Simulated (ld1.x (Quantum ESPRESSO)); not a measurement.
# A PAW potential for francium, from input to tests

Task: generate the file, and judge it by its errors in other configurations, its logarithmic derivatives, its ghosts and its cutoff.

Program: ld1.x (Quantum ESPRESSO) 7.5. Reference atom: PBE, scalar-relativistic, spherical and spin-unpolarised. All values are calculated.

### 1 The design

Typed settings, in words:

```json
{"element": "francium (Fr, Z = 87)", "type": "PAW", "frozen core": "[Xe] 4f14 5d10", "valence charge": "9", "reference configuration": "6s2 6p6 7s1 7p0", "partial waves": "6s (bound): rcut 2.40, rcutus 2.75 bohr; 7s (bound): rcut 2.40, rcutus 2.75 bohr; 6p (bound): rcut 3.10, rcutus 3.65 bohr; 7p (bound, empty): rcut 3.10, rcutus 3.65 bohr; 6d channel at 0.1 Ry: rc 2.80 bohr", "local potential": "the d channel", "core correction": "not asked for", "augmentation charge": "GAUSS, radius 2.40 bohr"}
```

### 2 Generating the potential

Input file Fr.in:

```
 &input
   title='Fr', zed=87., rel=1, dft='PBE', iswitch=3,
   config='[Rn] 6d-2 7s1 7p0',
   nld=3, rlderiv=3.95, eminld=-4.0, emaxld=5.0, deld=0.02
 /
 &inputp
   pseudotype=3, lpaw=.true., tm=.true., lloc=2,
   nlcc=.false.,
   which_augfun='GAUSS', rmatch_augfun=2.40,
   file_pseudopw='Fr.UPF', file_wfcaegen='ae.wfc', file_wfcncgen='nc.wfc', file_beta='beta', file_chi='chi', file_wfcusgen='us.wfc'
 /
5
6S  1  0   2.00   0.00  2.40  2.75  0.0
7S  2  0   1.00   0.00  2.40  2.75  0.0
6P  2  1   6.00   0.00  3.10  3.65  0.0
7P  3  1   0.00   0.00  3.10  3.65  0.0
6D  3  2  -2.00   0.10  2.80  2.80  0.0
 &test
   configts(1)='6s2 6p6 7s1 7p0'
 /
```

Run with:

```sh
$ ld1.x < Fr.in > Fr.out
```

What the program wrote to Fr.out (without the banner and most projector matrices):

```text
     Program LD1 v.7.5
     --------------------------- All-electron run ----------------------------

     Fr
     scalar relativistic calculation

     atomic number is 87.00
     dft =PBE   lsd =0 sic =0 latt =0  beta=0.20 tr2=1.0E-14
     Exchange-correlation= PBE
                           (   1   4   3   4   0   0   0)
     mesh =1287 r(mesh) = 100.39294 a.u. xmin = -7.00 dx = 0.01250
     1 Ry =  13.60569312 eV, c = 137.03599908

     n l     nl                  e(Ry)          e(Ha)          e(eV)
     1 0     1S 1( 2.00)     -7454.2557     -3727.1278   -101420.3152
     2 0     2S 1( 2.00)     -1363.6448      -681.8224    -18553.3321
     2 1     2P 1( 6.00)     -1152.1225      -576.0612    -15675.4247
     3 0     3S 1( 2.00)      -336.3703      -168.1851     -4576.5508
     3 1     3P 1( 6.00)      -276.7859      -138.3930     -3765.8646
     4 0     4S 1( 2.00)       -81.3830       -40.6915     -1107.2723
     4 1     4P 1( 6.00)       -61.8903       -30.9452      -842.0611
     3 2     3D 1(10.00)      -220.7715      -110.3858     -3003.7498
     5 0     5S 1( 2.00)       -16.3009        -8.1504      -221.7846
     5 1     5P 1( 6.00)       -10.5502        -5.2751      -143.5433
     4 2     4D 1(10.00)       -40.8189       -20.4095      -555.3701
     6 0     6S 1( 2.00)        -2.0914        -1.0457       -28.4553
     5 2     5D 1(10.00)        -4.2350        -2.1175       -57.6198
     4 3     4F 1(14.00)       -17.9464        -8.9732      -244.1736
     6 1     6P 1( 6.00)        -0.8972        -0.4486       -12.2075
     7 0     7S 1( 1.00)        -0.1594        -0.0797        -2.1693
     7 1     7P 1( 0.00)        -0.0445        -0.0223        -0.6055

     final scf error:  1.7E-15 reached in  26 iterations

     Etot =  -48517.208602 Ry,  -24258.604301 Ha, -660110.251428 eV

     Ekin =   55907.774861 Ry,   27953.887430 Ha,  760664.027947 eV
     Encl = -121919.753412 Ry,  -60959.876706 Ha,-1658802.750553 eV
     Eh   =   18350.519882 Ry,    9175.259941 Ha,  249671.542162 eV
     Exc  =    -855.749933 Ry,    -427.874967 Ha,  -11643.070984 eV

     normalization and overlap integrals

     s(1S/1S) =  1.000000  <r> =   0.0148  <r2> =    0.0003  r(max) =   0.0090
     s(2S/2S) =  1.000000  <r> =   0.0622  <r2> =    0.0046  r(max) =   0.0528
     s(2P/2P) =  1.000000  <r> =   0.0572  <r2> =    0.0040  r(max) =   0.0443
     s(3S/3S) =  1.000000  <r> =   0.1604  <r2> =    0.0295  r(max) =   0.1491
     s(3P/3P) =  1.000000  <r> =   0.1635  <r2> =    0.0310  r(max) =   0.1491
     s(4S/4S) =  1.000000  <r> =   0.3501  <r2> =    0.1382  r(max) =   0.3317
     s(4P/4P) =  1.000000  <r> =   0.3751  <r2> =    0.1597  r(max) =   0.3531
     s(3D/3D) =  1.000000  <r> =   0.1484  <r2> =    0.0258  r(max) =   0.1220
     s(5S/5S) =  1.000000  <r> =   0.7497  <r2> =    0.6284  r(max) =   0.7023
     s(5P/5P) =  1.000000  <r> =   0.8475  <r2> =    0.8070  r(max) =   0.7859
     s(4D/4D) =  1.000000  <r> =   0.3914  <r2> =    0.1764  r(max) =   0.3576
     s(6S/6S) =  1.000000  <r> =   1.7622  <r2> =    3.4830  r(max) =   1.5826
     s(5D/5D) =  1.000000  <r> =   1.0341  <r2> =    1.2213  r(max) =   0.9018
     s(4F/4F) =  1.000000  <r> =   0.3972  <r2> =    0.1863  r(max) =   0.3156
     s(6P/6P) =  1.000000  <r> =   2.2592  <r2> =    5.7989  r(max) =   1.9330
     s(7S/7S) =  1.000000  <r> =   5.5138  <r2> =   34.7146  r(max) =   4.5795
     s(7P/7P) =  1.000000  <r> =   8.5605  <r2> =   84.0923  r(max) =   7.0048

     ------------------------ End of All-electron run ------------------------

     --------------------- Generating PAW atomic setup --------------------

      Generating local pot.: lloc=2, matching radius rcloc =   2.8000

      Computing core charge for PAW:

       r > 1.40 : true rho core
       r < 1.40 : rho core = a sin(br)/r    a=  10.80  b=   1.93

      Integrated core pseudo-charge :  10.10
      Wfc-us  6S rcutus= 2.743  Estimated cut-off energy=     7.29 Ry
      Wfc-us  7S rcutus= 2.743  Estimated cut-off energy=    14.52 Ry
      Wfc-us  6P rcutus= 3.611  Estimated cut-off energy=     6.55 Ry
      Wfc-us  7P rcutus= 3.611  Estimated cut-off energy=    12.09 Ry

     Required augmentation: GAUSS   radius:    2.400000
     Message from routine us2paw:
     GAUSS augmentation functions are ususally harder than BESSEL; use BESSEL instead unless you have discontinuity in local potential

     Estimated PAW energy = -885.424001 Ryd

     The PAW screened D coefficients
    -0.16674     0.06117     0.00000     0.00000
     0.06117    -0.02107     0.00000     0.00000
     0.00000     0.00000    -0.45219    -0.02028
     0.00000     0.00000    -0.02028    -0.06137

     The PAW descreened D coefficients (US)
    -0.76444    -0.32413     0.00000     0.00000
    -0.32413    -0.21157     0.00000     0.00000
     0.00000     0.00000     0.40431    -0.25676
     0.00000     0.00000    -0.25676    -0.26198

     ------------------- End of pseudopotential generation -------------------

     [... the all-electron block is printed once more ...]


     Computing logarithmic derivative in   3.96641
     Computing logarithmic derivative in   3.96641
     Computing the partial wave expansion
     R is outside the sphere for l=    0 j= 0.00
     R is outside the sphere for l=    0 j= 0.00
     R is outside the sphere for l=    1 j= 0.00
     R is outside the sphere for l=    1 j= 0.00
       no projector for channel:   2

     ---------------------- Testing the pseudopotential ----------------------

     Fr
     scalar relativistic calculation

     atomic number is 87.00   valence charge is  9.00
     dft = SLA  PW   PBX  PBC   lsd =0 sic =0 latt =0  beta=0.20 tr2=1.0E-14
     mesh =1287 r(mesh) = 100.39294 xmin = -7.00 dx = 0.01250

     n l     nl             e AE (Ry)        e PS (Ry)    De AE-PS (Ry)
     1 0     6S   1( 2.00)       -2.09143       -2.09141       -0.00001
     2 1     6P   1( 6.00)       -0.89723       -0.89722       -0.00001
     2 0     7S   1( 1.00)       -0.15944       -0.15944       -0.00000
     3 1     7P   1( 0.00)       -0.04450       -0.04450       -0.00000

     eps = 1.3E-15  iter =  4

     Etot =  -48517.208602 Ry,  -24258.604301 Ha, -660110.251428 eV
     Etotps =  -885.423998 Ry,    -442.711999 Ha,  -12046.807203 eV

     Ekin =      85.660460 Ry,      42.830230 Ha,    1165.469928 eV
     Encl =    -145.853104 Ry,     -72.926552 Ha,   -1984.432568 eV
     Ehrt =      30.518621 Ry,      15.259311 Ha,     415.226998 eV
     Ecxc =    -855.749976 Ry,    -427.874988 Ha,  -11643.071562 eV

     ---------------------- End of pseudopotential test ----------------------
```

Wall time 1.7 s (1 thread of Neoverse-V1, shared host). This counts the later configuration tests of the new file too.

All-electron and pseudo partial waves u(r) = r·R(r), from the program's wave files:

| r (bohr) | 6p AE | 6p PS |
| --- | --- | --- |
| 0.182 | -0.0035 | 0.0134 |
| 0.365 | 0.1605 | 0.0526 |
| 0.548 | -0.2825 | 0.1143 |
| 0.730 | -0.3736 | 0.1929 |
| 0.912 | -0.1587 | 0.2821 |
| 1.095 | 0.1454 | 0.3754 |
| 1.277 | 0.4112 | 0.4643 |
| 1.460 | 0.6015 | 0.5432 |
| 1.642 | 0.7147 | 0.6060 |
| 1.825 | 0.7658 | 0.6493 |
| 2.007 | 0.7710 | 0.6710 |
| 2.190 | 0.7447 | 0.6713 |
| 2.372 | 0.6992 | 0.6522 |
| 2.555 | 0.6425 | 0.6170 |
| 2.738 | 0.5813 | 0.5701 |
| 2.920 | 0.5199 | 0.5164 |
| 3.102 | 0.4608 | 0.4604 |
| 3.285 | 0.4052 | 0.4054 |
| 3.468 | 0.3543 | 0.3544 |
| 3.650 | 0.3086 | 0.3086 |
| 3.832 | 0.2679 | 0.2679 |
| 4.015 | 0.2316 | 0.2316 |
| 4.198 | 0.1998 | 0.1998 |
| 4.380 | 0.1721 | 0.1721 |
| 4.562 | 0.1480 | 0.1480 |
| 4.745 | 0.1270 | 0.1270 |

### 3 Testing the new file in other configurations

Input file Fr.test.in:

```
 &input
   title='Fr', zed=87., rel=1, dft='PBE', iswitch=2,
   config='[Rn] 6d-2 7s1 7p0'
 /
 &test
   file_pseudo='Fr.UPF', nconf=6,
   configts(1)='6s2 6p6 7s1 7p0',
   configts(2)='6s2 6p6 7s0 7p0',
   configts(3)='6s2 6p6 7s0.5 7p0',
   configts(4)='6s2 6p6 7s0 7p1',
   configts(5)='6s1 6p6 7s1 7p0',
   configts(6)='6s2 6p5 7s1 7p0'
 /
```

Run with:

```sh
$ ld1.x < Fr.test.in > Fr.test.out
```

Fr.test.out, the pseudopotential blocks:

```text
     ---------------------- Testing the pseudopotential ----------------------

     Fr
     scalar relativistic calculation

     atomic number is 87.00   valence charge is  9.00
     dft =SLA  PW   PBX  PBC   lsd =0 sic =0 latt =0  beta=0.20 tr2=1.0E-14
     mesh =1287 r(mesh) = 100.39294 xmin = -7.00 dx = 0.01250

     n l     nl             e AE (Ry)        e PS (Ry)    De AE-PS (Ry)
     1 0     6S   1( 2.00)       -2.09143       -2.09141       -0.00001
     2 1     6P   1( 6.00)       -0.89723       -0.89722       -0.00001
     2 0     7S   1( 1.00)       -0.15944       -0.15944       -0.00000
     3 1     7P   1( 0.00)       -0.04450       -0.04450       -0.00000

     eps = 1.3E-15  iter =  4

     Etot =  -48517.208602 Ry,  -24258.604301 Ha, -660110.251427 eV
     Etotps =  -885.423998 Ry,    -442.711999 Ha,  -12046.807203 eV

     Ekin =      85.660460 Ry,      42.830230 Ha,    1165.469928 eV
     Encl =    -145.853104 Ry,     -72.926552 Ha,   -1984.432568 eV
     Ehrt =      30.518621 Ry,      15.259311 Ha,     415.226998 eV
     Ecxc =    -855.749976 Ry,    -427.874988 Ha,  -11643.071562 eV

     ---------------------- End of pseudopotential test ----------------------

     ---------------------- Testing the pseudopotential ----------------------

     Fr
     scalar relativistic calculation

     atomic number is 87.00   valence charge is  9.00
     dft =SLA  PW   PBX  PBC   lsd =0 sic =0 latt =0  beta=0.20 tr2=1.0E-14
     mesh =1287 r(mesh) = 100.39294 xmin = -7.00 dx = 0.01250

     n l     nl             e AE (Ry)        e PS (Ry)    De AE-PS (Ry)
     1 0     6S   1( 2.00)       -2.47981       -2.47963       -0.00018
     2 1     6P   1( 6.00)       -1.27992       -1.27979       -0.00013
     2 0     7S   1( 0.00)       -0.43689       -0.43691        0.00003
     3 1     7P   1( 0.00)       -0.24530       -0.24534        0.00004

     eps = 3.4E-15  iter = 11

     Etot =  -48516.911994 Ry,  -24258.455997 Ha, -660106.215868 eV
     Etotps =  -885.127380 Ry,    -442.563690 Ha,  -12042.771502 eV
     dEtot_ae =       0.296608 Ry
     dEtot_ps =       0.296619 Ry,   Delta E=      -0.000010 Ry

     Ekin =      85.289228 Ry,      42.644614 Ha,    1160.419066 eV
     Encl =    -142.131600 Ry,     -71.065800 Ha,   -1933.798927 eV
     Ehrt =      27.253392 Ry,      13.626696 Ha,     370.801292 eV
     Ecxc =    -855.538401 Ry,    -427.769200 Ha,  -11640.192934 eV

     ---------------------- End of pseudopotential test ----------------------

     ---------------------- Testing the pseudopotential ----------------------

     Fr
     scalar relativistic calculation

     atomic number is 87.00   valence charge is  9.00
     dft =SLA  PW   PBX  PBC   lsd =0 sic =0 latt =0  beta=0.20 tr2=1.0E-14
     mesh =1287 r(mesh) = 100.39294 xmin = -7.00 dx = 0.01250

     n l     nl             e AE (Ry)        e PS (Ry)    De AE-PS (Ry)
     1 0     6S   1( 2.00)       -2.27376       -2.27364       -0.00012
     2 1     6P   1( 6.00)       -1.07753       -1.07744       -0.00009
     2 0     7S   1( 0.50)       -0.29443       -0.29441       -0.00002
     3 1     7P   1( 0.00)       -0.14746       -0.14746        0.00000

     eps = 3.7E-15  iter =  7

     Etot =  -48517.095869 Ry,  -24258.547934 Ha, -660108.717608 eV
     Etotps =  -885.311263 Ry,    -442.655632 Ha,  -12045.273366 eV
     dEtot_ae =       0.112734 Ry
     dEtot_ps =       0.112735 Ry,   Delta E=      -0.000001 Ry

     Ekin =      85.525757 Ry,      42.762879 Ha,    1163.637210 eV
     Encl =    -144.132073 Ry,     -72.066037 Ha,   -1961.016755 eV
     Ehrt =      28.943731 Ry,      14.471865 Ha,     393.799518 eV
     Ecxc =    -855.648678 Ry,    -427.824339 Ha,  -11641.693339 eV

     ---------------------- End of pseudopotential test ----------------------

     ---------------------- Testing the pseudopotential ----------------------

     Fr
     scalar relativistic calculation

     atomic number is 87.00   valence charge is  9.00
     dft =SLA  PW   PBX  PBC   lsd =0 sic =0 latt =0  beta=0.20 tr2=1.0E-14
     mesh =1287 r(mesh) = 100.39294 xmin = -7.00 dx = 0.01250

     n l     nl             e AE (Ry)        e PS (Ry)    De AE-PS (Ry)
     1 0     6S   1( 2.00)       -2.20047       -2.20000       -0.00047
     2 1     6P   1( 6.00)       -1.00254       -1.00225       -0.00029
     2 0     7S   1( 0.00)       -0.21564       -0.21562       -0.00002
     3 1     7P   1( 1.00)       -0.09354       -0.09353       -0.00000

     eps = 3.8E-15  iter = 13

     Etot =  -48517.090508 Ry,  -24258.545254 Ha, -660108.644679 eV
     Etotps =  -885.305932 Ry,    -442.652966 Ha,  -12045.200826 eV
     dEtot_ae =       0.118094 Ry
     dEtot_ps =       0.118067 Ry,   Delta E=       0.000027 Ry

     Ekin =      85.530690 Ry,      42.765345 Ha,    1163.704320 eV
     Encl =    -144.761123 Ry,     -72.380562 Ha,   -1969.575418 eV
     Ehrt =      29.599819 Ry,      14.799910 Ha,     402.726057 eV
     Ecxc =    -855.675318 Ry,    -427.837659 Ha,  -11642.055785 eV

     ---------------------- End of pseudopotential test ----------------------
```

2 tests gave no usable energy difference (6s1 6p6 7s1 7p0; 6s2 6p5 7s1 7p0); the test run stopped with "negative rho".

Energies count from the reference configuration 6s2 6p6 7s1 7p0; the error is all-electron less pseudo.

| valence configuration | charge | ΔE all-electron (eV) | error AE − PS (meV) |
| --- | --- | --- | --- |
| 6s2 6p6 7s0 7p0 | +1 | 4.036 | -0.1 |
| 6s2 6p6 7s0.5 7p0 | +0.5 | 1.534 | 0.0 |
| 6s2 6p6 7s0 7p1 | 0 | 1.607 | +0.4 |

### 4 Does it scatter like the atom?

Taken from the files of the generation run. The phase is arctan(r·u′/u) with u = r·R, unwrapped, with energies in Ry. A pole is an energy at which the radial function vanishes at the test radius. The pseudo phase is shifted by a multiple of π to meet the all-electron one at the reference energy. Levels narrower than the energy grid can be missing from the poles. The last column is the largest difference on the grid between −1 and +1 Ry.

| channel | radius (bohr) | reference (Ry) | poles AE | poles PS | window around the reference with phases within 0.05 rad (Ry) | largest difference near zero (rad) |
| --- | --- | --- | --- | --- | --- | --- |
| s | 3.97 | -0.16 | -2.07, 1.30 | -2.07, 1.29 | below 2.7 | 0.001 |
| p | 3.97 | -0.04 | -0.79, 2.33 | -0.79, 2.32 | below 4.1 | 0.007 |
| d | 3.97 | 0.10 | 0.70, 4.05 | 0.70, 3.79 | below 1.7 | 0.002 |

Phases (rad) along the scan:

| E (Ry) | p AE | p PS | d AE | d PS |
| --- | --- | --- | --- | --- |
| -4.00 | 1.438 | 1.438 | 1.444 | 1.444 |
| -3.52 | 1.428 | 1.428 | 1.435 | 1.435 |
| -3.04 | 1.415 | 1.415 | 1.424 | 1.424 |
| -2.56 | 1.398 | 1.398 | 1.411 | 1.410 |
| -2.08 | 1.371 | 1.371 | 1.392 | 1.392 |
| -1.60 | 1.321 | 1.321 | 1.365 | 1.365 |
| -1.12 | 1.065 | 1.065 | 1.320 | 1.319 |
| -0.64 | -1.688 | -1.688 | 1.222 | 1.221 |
| -0.16 | -1.857 | -1.857 | 0.773 | 0.772 |
| 0.32 | -2.151 | -2.151 | -1.295 | -1.295 |
| 0.80 | -3.632 | -3.638 | -1.607 | -1.610 |
| 1.28 | -4.447 | -4.450 | -1.755 | -1.764 |
| 1.76 | -4.620 | -4.622 | -2.033 | -2.092 |
| 2.24 | -4.700 | -4.702 | -3.689 | -3.952 |
| 2.72 | -4.758 | -4.758 | -4.458 | -4.508 |
| 3.20 | -4.817 | -4.815 | -4.607 | -4.635 |
| 3.68 | -4.907 | -4.898 | -4.676 | -4.700 |
| 4.16 | -5.166 | -5.092 | -4.722 | -4.750 |
| 4.64 | -6.880 | -6.229 | -4.764 | -4.806 |

### 5 Cutoff and ghost test in a Bessel basis

This step uses the generator's waves and projectors in a separate script. Basis: spherical Bessel functions vanishing at 20 bohr, q² up to the cutoff; potential fixed at the reference.

All-electron valence levels (Ry): 6s -2.0914, 7s -0.1594, 6p -0.8972, 7p -0.0445. The lowest levels of each channel (Ry) by cutoff; the last column sums, over occupied levels, occupation times the distance from the level at 400 Ry. A positive value at high cutoff is not a bound level.

| cutoff (Ry) | s #1 | s #2 | p #1 | p #2 | d #1 | f #1 | Σ f·Δε (mRy) |
| --- | --- | --- | --- | --- | --- | --- | --- |
| 8 | -2.0912 | -0.1580 | -0.8971 | -0.0425 | -0.0152 | 0.0777 | 2.8 |
| 10 | -2.0912 | -0.1590 | -0.8972 | -0.0434 | -0.0152 | 0.0777 | 1.2 |
| 12 | -2.0913 | -0.1593 | -0.8972 | -0.0435 | -0.0152 | 0.0777 | 0.4 |
| 15 | -2.0914 | -0.1594 | -0.8972 | -0.0435 | -0.0152 | 0.0777 | 0.1 |
| 18 | -2.0914 | -0.1594 | -0.8972 | -0.0435 | -0.0152 | 0.0777 | 0.0 |
| 400 | -2.0914 | -0.1594 | -0.8972 | -0.0436 | -0.0152 | 0.0777 | 0.0 |

The sum stays within 10 mRy from 8 Ry and within 1 mRy from 12 Ry. The sum leaves out empty levels, which can need more. Ghost test: no level below the all-electron spectrum of its channel (s, p, d, f tested).

### 6 Results

| quantity | value |
| --- | --- |
| cutoffs for 10 and 1 mRy, occupied levels | 8 Ry and 12 Ry |
| bound ghosts | none found |
| largest test error (AE − PS) | +0.4 meV, for 6s2 6p6 7s0 7p1 (2 tests unsolved) |
| largest phase difference near zero energy, channels read | 0.007 rad |
| lowest eigenvalue of the overlap (Bessel basis) | 0.057 (p) |

**Reading.** By total energies transferability is very good where solved: the largest error is 0.4 meV on 1.6 eV, for 6s2 6p6 7s0 7p1. The test run broke off, so later configurations gave nothing; the verdict rests on few tests. It counts as soft on the atom at that tolerance, with 8 Ry needed at the looser tolerance. The slowest occupied level is 7s: taken alone it needs 10 Ry to come within 1 mRy, against 8 Ry for 6s. It is free of bound ghosts as far as tested. Near zero energy the phases of the channels with partial waves agree within 0.007 rad. All of this concerns the isolated atom, not yet a solid.
